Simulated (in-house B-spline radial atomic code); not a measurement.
# Mt²³⁺: excited configurations

Wanted: excitation energies of Mt²³⁺ as differences of total energies (ΔSCF).

The numbers are computed with in-house B-spline radial atomic code version 1 (Dirac-Hartree-Fock, average of configuration, Fermi nucleus, basis-set limit), except any that are marked as measured or tabulated.

## 1. The atom as given

- element: meitnerium (Z = 109)
- charge: +23
- electrons: 86
- configuration: [Xe] 4f14 5d10 5f6 6s2
- Hamiltonian: Dirac-Coulomb
- nucleus: Fermi, rms radius 6.020 fm

Outer shells as boxes (Hund's rule):

[Xe] 4f14 5d10 5f6 6s2
```
[Xe] core
4f [↑↓][↑↓][↑↓][↑↓][↑↓][↑↓][↑↓]
5d [↑↓][↑↓][↑↓][↑↓][↑↓]
5f [↑ ][↑ ][↑ ][↑ ][↑ ][↑ ][  ]
6s [↑↓]
```

The boxes draw the filling by Hund's rule, which heavy ions in jj coupling don't follow; these runs average over all states of the configuration.

The configuration is taken from the isoelectronic series, and need not be the lowest at this charge.

The run's settings:

```ini
Z = 109
electrons = 86.0
configuration = [Xe] 4f14 5d10 5f6 6s2
hamiltonian = dirac
method = hf
spin_polarised = False
nucleus = fermi
rms_radius = 6.019619753085271
mass_number = 277
atomic_mass = 277.153525
speed_of_light = 137.035999084
```

The reference is known from an earlier run: -43732.677077 hartree in all. Up to eight levels, counted from the top:

| orbital | occupation | energy (eV) | <r> (bohr) |
| --- | --- | --- | --- |
| 5s1/2 | 2 | -1249.01 | 0.4753 |
| 5p1/2 | 2 | -1140.50 | 0.4841 |
| 5p3/2 | 4 | -953.83 | 0.5567 |
| 5d3/2 | 4 | -790.34 | 0.5814 |
| 5d5/2 | 6 | -761.60 | 0.6024 |
| 6s1/2 | 2 | -582.57 | 0.8706 |
| 5f5/2 | 2.57143 | -570.99 | 0.6542 |
| 5f7/2 | 3.42857 | -564.59 | 0.6642 |

## 2. Configuration [Xe] 4f14 5d10 5f5 6s2 9g1

Changes to the settings of step 1:

```diff
@@ -2,3 +2,3 @@
 electrons = 86.0
-configuration = [Xe] 4f14 5d10 5f6 6s2
+configuration = [Xe] 4f14 5d10 5f5 6s2 9g1
 hamiltonian = dirac
```

Main fields of the result record, rounded:

```text
{
  "status": "converged",
  "iterations": 9,
  "energy [hartree]": {"total": -43715.844157, "kinetic": 60585.9453568, "nuclear": -117524.383666, "coulomb": 13836.4623111, "exact_exchange": -613.86815937},
  "breit [hartree]": {"gaunt": 79.54754, "retardation": -8.11649, "frequency_dependence": -2.256552},
  "qed [hartree]": {"self_energy": 74.9825, "uehling": -25.35113, "wichmann_kroll": 1.576144},
  "recoil [hartree]": 0.04348786,
  "total_with_corrections [hartree]": -43595.4186561,
  "orbitals [hartree, bohr; first row names the columns]": [
    ["name", "occ", "eps", "<r>"],
    ["1s1/2", 2.0, -6592.9497, 0.010342],
    ["2s1/2", 2.0, -1347.5334, 0.04244],
    ["2p1/2", 2.0, -1308.927, 0.033254],
    ["2p3/2", 4.0, -967.09115, 0.046071],
    ["3s1/2", 2.0, -378.0177, 0.11198],
    ["3p1/2", 2.0, -359.83124, 0.10392],
    ["3p3/2", 4.0, -277.06097, 0.12666],
    ["3d3/2", 4.0, -249.22916, 0.10826],
    ["3d5/2", 6.0, -234.68377, 0.11454],
    ["4s1/2", 2.0, -123.46092, 0.24022],
    ["4p1/2", 2.0, -114.69508, 0.23618],
    ["4p3/2", 4.0, -91.042574, 0.27686],
    ["4d3/2", 4.0, -77.487544, 0.26856],
    ["4d5/2", 6.0, -73.526857, 0.27967],
    ["5s1/2", 2.0, -46.928058, 0.47432],
    ["5p1/2", 2.0, -42.929443, 0.48292],
    ["5p3/2", 4.0, -36.021109, 0.55466],
    ["4f5/2", 6.0, -55.73861, 0.25948],
    ["4f7/2", 8.0, -54.598072, 0.26465],
    ["5d3/2", 4.0, -29.979725, 0.57843],
    ["5d5/2", 6.0, -28.910538, 0.59908],
    ["5f5/2", 2.1429, -21.901821, 0.64746],
    ["5f7/2", 2.8571, -21.661124, 0.65715],
    ["6s1/2", 2.0, -22.164248, 0.8627],
    ["9g7/2", 0.44444, -3.9653158, 4.1088],
    ["9g9/2", 0.55556, -3.9610931, 4.1136]
  ],
  "sum_r [bohr^k]": {"-1": 1078.877, "1": 30.04486, "2": 32.43192},
  "energy_minus_base [hartree]": 16.8329199,
  "energy_minus_base_with_corrections [hartree]": 16.8365899
}
```

Wall time 2.5 s (1 thread, shared host).

energy_minus_base is the energy less that of the reference run.

Radial density 4πr²n(r) and radial functions P(r) = rR(r):

| r (bohr) | 4πr²n | 5f7/2 | 9g9/2 |
| --- | --- | --- | --- |
| 0.00159 | 96.85 | 0.0000 | 0.0000 |
| 0.00257 | 141.3 | 0.0000 | 0.0000 |
| 0.00414 | 180.4 | 0.0000 | 0.0000 |
| 0.00669 | 191.5 | 0.0001 | 0.0000 |
| 0.0108 | 169.6 | 0.0006 | 0.0000 |
| 0.0175 | 169.3 | 0.0036 | 0.0000 |
| 0.0282 | 215.4 | 0.0179 | 0.0001 |
| 0.0456 | 195.0 | 0.0774 | 0.0008 |
| 0.0736 | 202.2 | 0.2647 | 0.0052 |
| 0.119 | 191.0 | 0.6335 | 0.0271 |
| 0.192 | 161.7 | 0.8186 | 0.1027 |
| 0.310 | 111.5 | 0.0314 | 0.2533 |
| 0.502 | 62.41 | -1.2495 | 0.2988 |
| 0.810 | 23.48 | -1.1337 | -0.1395 |
| 1.31 | 1.106 | -0.2453 | -0.1800 |
| 2.11 | 0.07820 | -0.0072 | 0.2792 |
| 3.42 | 0.04096 | 0.0000 | -0.2044 |
| 5.52 | 0.2425 | 0.0000 | 0.4933 |
| 8.91 | 2.286e-05 | 0.0000 | 0.0048 |
| 14.4 | 1.807e-08 | 0.0000 | 0.0001 |

On the record's full grid the radial density has clear maxima near r = 0.0067, 0.036, 0.094, 0.24, 2.7, 4.3 bohr.

## 3. [Xe] 4f13 5d10 5f6 6s2 6d1

Changes to the settings of step 2:

```diff
@@ -2,3 +2,3 @@
 electrons = 86.0
-configuration = [Xe] 4f14 5d10 5f5 6s2 9g1
+configuration = [Xe] 4f13 5d10 5f6 6s2 6d1
 hamiltonian = dirac
```

Result record:

```text
{
  "status": "converged",
  "iterations": 9,
  "energy [hartree]": {"total": -43694.349538, "kinetic": 60569.5543073, "nuclear": -117463.727489, "coulomb": 13809.8274785, "exact_exchange": -610.003834459},
  "breit [hartree]": {"gaunt": 79.54342, "retardation": -8.118878, "frequency_dependence": -2.258003},
  "qed [hartree]": {"self_energy": 74.99364, "uehling": -25.35369, "wichmann_kroll": 1.576304},
  "recoil [hartree]": 0.04351036,
  "total_with_corrections [hartree]": -43573.9232334,
  "orbitals [hartree, bohr; first row names the columns]": [
    ["name", "occ", "eps", "<r>"],
    ["1s1/2", 2.0, -6593.5347, 0.010342],
    ["2s1/2", 2.0, -1348.1937, 0.042441],
    ["2p1/2", 2.0, -1309.5673, 0.033255],
    ["2p3/2", 4.0, -967.76187, 0.046073],
    ["3s1/2", 2.0, -378.76154, 0.11198],
    ["3p1/2", 2.0, -360.56856, 0.10391],
    ["3p3/2", 4.0, -277.78537, 0.12663],
    ["3d3/2", 4.0, -249.95176, 0.10823],
    ["3d5/2", 6.0, -235.40685, 0.1145],
    ["4s1/2", 2.0, -123.9002, 0.23977],
    ["4p1/2", 2.0, -115.1349, 0.23567],
    ["4p3/2", 4.0, -91.344234, 0.27607],
    ["4d3/2", 4.0, -77.791295, 0.26758],
    ["4d5/2", 6.0, -73.797351, 0.27857],
    ["5s1/2", 2.0, -46.768996, 0.47202],
    ["5p1/2", 2.0, -42.764223, 0.48028],
    ["5p3/2", 4.0, -35.756862, 0.55162],
    ["4f5/2", 5.5714, -56.16624, 0.25777],
    ["4f7/2", 7.4286, -55.012457, 0.26285],
    ["5d3/2", 4.0, -29.710478, 0.57461],
    ["5d5/2", 6.0, -28.622548, 0.59521],
    ["5f5/2", 2.5714, -21.550681, 0.64239],
    ["5f7/2", 3.4286, -21.303292, 0.65215],
    ["6s1/2", 2.0, -21.756299, 0.86224],
    ["6d3/2", 0.4, -15.428695, 1.0874],
    ["6d5/2", 0.6, -15.065889, 1.1152]
  ],
  "sum_r [bohr^k]": {"-1": 1078.321, "1": 27.29744, "2": 14.90282},
  "energy_minus_base [hartree]": 38.327539,
  "energy_minus_base_with_corrections [hartree]": 38.3320126
}
```

It took 1.2 s on 1 thread, shared host.

## 4. Configuration [Xe] 4f13 5d10 5f6 6s2 7g1

Changes to the settings of step 3:

```diff
@@ -2,3 +2,3 @@
 electrons = 86.0
-configuration = [Xe] 4f13 5d10 5f6 6s2 6d1
+configuration = [Xe] 4f13 5d10 5f6 6s2 7g1
 hamiltonian = dirac
```

Result record:

```text
{
  "status": "converged",
  "iterations": 9,
  "energy [hartree]": {"total": -43685.9251212, "kinetic": 60561.0820122, "nuclear": -117411.508833, "coulomb": 13774.2159506, "exact_exchange": -609.714250947},
  "breit [hartree]": {"gaunt": 79.532, "retardation": -8.116941, "frequency_dependence": -2.257989},
  "qed [hartree]": {"self_energy": 74.99476, "uehling": -25.35423, "wichmann_kroll": 1.576335},
  "recoil [hartree]": 0.04350212,
  "total_with_corrections [hartree]": -43565.5076806,
  "orbitals [hartree, bohr; first row names the columns]": [
    ["name", "occ", "eps", "<r>"],
    ["1s1/2", 2.0, -6594.0187, 0.010342],
    ["2s1/2", 2.0, -1348.6722, 0.042441],
    ["2p1/2", 2.0, -1310.0479, 0.033255],
    ["2p3/2", 4.0, -968.23817, 0.046073],
    ["3s1/2", 2.0, -379.21061, 0.11197],
    ["3p1/2", 2.0, -361.02035, 0.10391],
    ["3p3/2", 4.0, -278.2293, 0.12662],
    ["3d3/2", 4.0, -250.40164, 0.10822],
    ["3d5/2", 6.0, -235.85443, 0.1145],
    ["4s1/2", 2.0, -124.31625, 0.23975],
    ["4p1/2", 2.0, -115.55119, 0.23565],
    ["4p3/2", 4.0, -91.755101, 0.27603],
    ["4d3/2", 4.0, -78.202353, 0.26754],
    ["4d5/2", 6.0, -74.206877, 0.27854],
    ["5s1/2", 2.0, -47.155182, 0.47191],
    ["5p1/2", 2.0, -43.148458, 0.48018],
    ["5p3/2", 4.0, -36.136609, 0.55138],
    ["4f5/2", 5.5714, -56.581679, 0.25771],
    ["4f7/2", 7.4286, -55.427109, 0.26278],
    ["5d3/2", 4.0, -30.085955, 0.57419],
    ["5d5/2", 6.0, -28.996057, 0.59469],
    ["5f5/2", 2.5714, -21.922231, 0.6409],
    ["5f7/2", 3.4286, -21.673881, 0.6506],
    ["6s1/2", 2.0, -22.076594, 0.85924],
    ["7g7/2", 0.44444, -6.7864392, 2.2149],
    ["7g9/2", 0.55556, -6.7763951, 2.2188]
  ],
  "sum_r [bohr^k]": {"-1": 1077.842, "1": 28.38751, "2": 19.12408},
  "energy_minus_base [hartree]": 46.7519557,
  "energy_minus_base_with_corrections [hartree]": 46.7475653
}
```

Run time: 1.4 s. Hardware: 1 thread, shared host.

## 5. Configuration [Xe] 4f14 5d10 5f5 5g1 6s2

Changes to the settings of step 4:

```diff
@@ -2,3 +2,3 @@
 electrons = 86.0
-configuration = [Xe] 4f13 5d10 5f6 6s2 7g1
+configuration = [Xe] 4f14 5d10 5f5 5g1 6s2
 hamiltonian = dirac
```

Result record:

```text
{
  "status": "converged",
  "iterations": 9,
  "energy [hartree]": {"total": -43725.7893186, "kinetic": 60594.9474849, "nuclear": -117620.108144, "coulomb": 13913.783004, "exact_exchange": -614.411663954},
  "breit [hartree]": {"gaunt": 79.5401, "retardation": -8.115575, "frequency_dependence": -2.256387},
  "qed [hartree]": {"self_energy": 74.98015, "uehling": -25.35044, "wichmann_kroll": 1.576104},
  "recoil [hartree]": 0.04349124,
  "total_with_corrections [hartree]": -43605.3718709,
  "orbitals [hartree, bohr; first row names the columns]": [
    ["name", "occ", "eps", "<r>"],
    ["1s1/2", 2.0, -6592.0651, 0.010342],
    ["2s1/2", 2.0, -1346.639, 0.042439],
    ["2p1/2", 2.0, -1308.0356, 0.033254],
    ["2p3/2", 4.0, -966.19565, 0.046071],
    ["3s1/2", 2.0, -377.10153, 0.11198],
    ["3p1/2", 2.0, -358.91788, 0.10392],
    ["3p3/2", 4.0, -276.14046, 0.12665],
    ["3d3/2", 4.0, -248.31431, 0.10825],
    ["3d5/2", 6.0, -233.76686, 0.11453],
    ["4s1/2", 2.0, -122.51427, 0.24022],
    ["4p1/2", 2.0, -113.75018, 0.23617],
    ["4p3/2", 4.0, -90.095132, 0.27687],
    ["4d3/2", 4.0, -76.542761, 0.26857],
    ["4d5/2", 6.0, -72.581662, 0.27969],
    ["5s1/2", 2.0, -46.01108, 0.47492],
    ["5p1/2", 2.0, -42.018549, 0.48365],
    ["5p3/2", 4.0, -35.141943, 0.55607],
    ["4f5/2", 6.0, -54.798328, 0.25952],
    ["4f7/2", 8.0, -53.657352, 0.2647],
    ["5d3/2", 4.0, -29.118937, 0.58059],
    ["5d5/2", 6.0, -28.059618, 0.60156],
    ["5f5/2", 2.1429, -21.087364, 0.65259],
    ["5f7/2", 2.8571, -20.85149, 0.66251],
    ["5g7/2", 0.44444, -13.946271, 0.78241],
    ["5g9/2", 0.55556, -13.930372, 0.78598],
    ["6s1/2", 2.0, -21.458452, 0.86933]
  ],
  "sum_r [bohr^k]": {"-1": 1079.756, "1": 26.78981, "2": 14.10082},
  "energy_minus_base [hartree]": 6.88775836,
  "energy_minus_base_with_corrections [hartree]": 6.88337505
}
```

Run time: 1.3 s. Hardware: 1 thread, shared host.

## 6. Run with [Xe] 4f14 5d9 5f6 6s2 9d1

Changes to the settings of step 5:

```diff
@@ -2,3 +2,3 @@
 electrons = 86.0
-configuration = [Xe] 4f14 5d10 5f5 5g1 6s2
+configuration = [Xe] 4f14 5d9 5f6 6s2 9d1
 hamiltonian = dirac
```

Result record:

```text
{
  "status": "converged",
  "iterations": 9,
  "energy [hartree]": {"total": -43709.5344448, "kinetic": 60578.8052522, "nuclear": -117506.592297, "coulomb": 13830.6287465, "exact_exchange": -612.376146491},
  "breit [hartree]": {"gaunt": 79.52283, "retardation": -8.112722, "frequency_dependence": -2.256327},
  "qed [hartree]": {"self_energy": 74.98253, "uehling": -25.35168, "wichmann_kroll": 1.576177},
  "recoil [hartree]": 0.04348827,
  "total_with_corrections [hartree]": -43589.1301494,
  "orbitals [hartree, bohr; first row names the columns]": [
    ["name", "occ", "eps", "<r>"],
    ["1s1/2", 2.0, -6593.118, 0.010342],
    ["2s1/2", 2.0, -1347.6753, 0.042439],
    ["2p1/2", 2.0, -1309.078, 0.033253],
    ["2p3/2", 4.0, -967.22633, 0.046069],
    ["3s1/2", 2.0, -378.08681, 0.11198],
    ["3p1/2", 2.0, -359.90646, 0.10392],
    ["3p3/2", 4.0, -277.12669, 0.12665],
    ["3d3/2", 4.0, -249.30338, 0.10826],
    ["3d5/2", 6.0, -234.75413, 0.11454],
    ["4s1/2", 2.0, -123.51336, 0.24023],
    ["4p1/2", 2.0, -114.74601, 0.23618],
    ["4p3/2", 4.0, -91.095652, 0.27685],
    ["4d3/2", 4.0, -77.534226, 0.26885],
    ["4d5/2", 6.0, -73.573284, 0.28],
    ["5s1/2", 2.0, -46.929944, 0.47397],
    ["5p1/2", 2.0, -42.916234, 0.4825],
    ["5p3/2", 4.0, -35.992297, 0.55427],
    ["4f5/2", 6.0, -55.795321, 0.25943],
    ["4f7/2", 8.0, -54.654779, 0.2646],
    ["5d3/2", 3.6, -30.014585, 0.57759],
    ["5d5/2", 5.4, -28.944848, 0.5981],
    ["5f5/2", 2.5714, -21.875013, 0.64676],
    ["5f7/2", 3.4286, -21.632839, 0.65639],
    ["6s1/2", 2.0, -22.140938, 0.86205],
    ["9d3/2", 0.4, -5.2369464, 3.3392],
    ["9d5/2", 0.6, -5.1693384, 3.3841]
  ],
  "sum_r [bohr^k]": {"-1": 1078.714, "1": 29.34685, "2": 25.98851},
  "energy_minus_base [hartree]": 23.1426322,
  "energy_minus_base_with_corrections [hartree]": 23.1250965
}
```

It took 1.3 s on 1 thread, shared host.

## 7. The excitation energies

| net move | configuration | energy above the reference (eV) | with Breit, QED, recoil (eV) | largest <r> (bohr) |
| --- | --- | --- | --- | --- |
| 5f → 5g | [Xe] 4f14 5d10 5f5 5g1 6s2 | 187.43 | 187.31 | 0.869 |
| 5f → 9g | [Xe] 4f14 5d10 5f5 6s2 9g1 | 458.05 | 458.15 | 4.11 |
| 5d → 9d | [Xe] 4f14 5d9 5f6 6s2 9d1 | 629.74 | 629.27 | 3.38 |
| 4f → 6d | [Xe] 4f13 5d10 5f6 6s2 6d1 | 1042.95 | 1043.07 | 1.12 |
| 4f → 7g | [Xe] 4f13 5d10 5f6 6s2 7g1 | 1272.19 | 1272.07 | 2.22 |

Quantum defects of the promoted electron, δ = n − ζ/√(−2ε) with ζ = 24 and ε its orbital energy in hartree:

| promotion | δ |
| --- | --- |
| 5f → 9g | 0.475 |
| 5d → 9d | 1.555 |
| 4f → 7g | 0.483 |

The lowest of them is 5f → 5g at 187.43 eV and the highest 4f → 7g at 1272.19 eV. Koopmans' estimate of the ionisation threshold is 564.59 eV; 3 configurations exceed it by over 2 % and could autoionise. Two partly filled shells share a symmetry and can mix in the average, which may lower the energy, for: 5d → 9d; 4f → 6d; 4f → 7g. These are averages over configurations, without correlation, not spectroscopic levels.
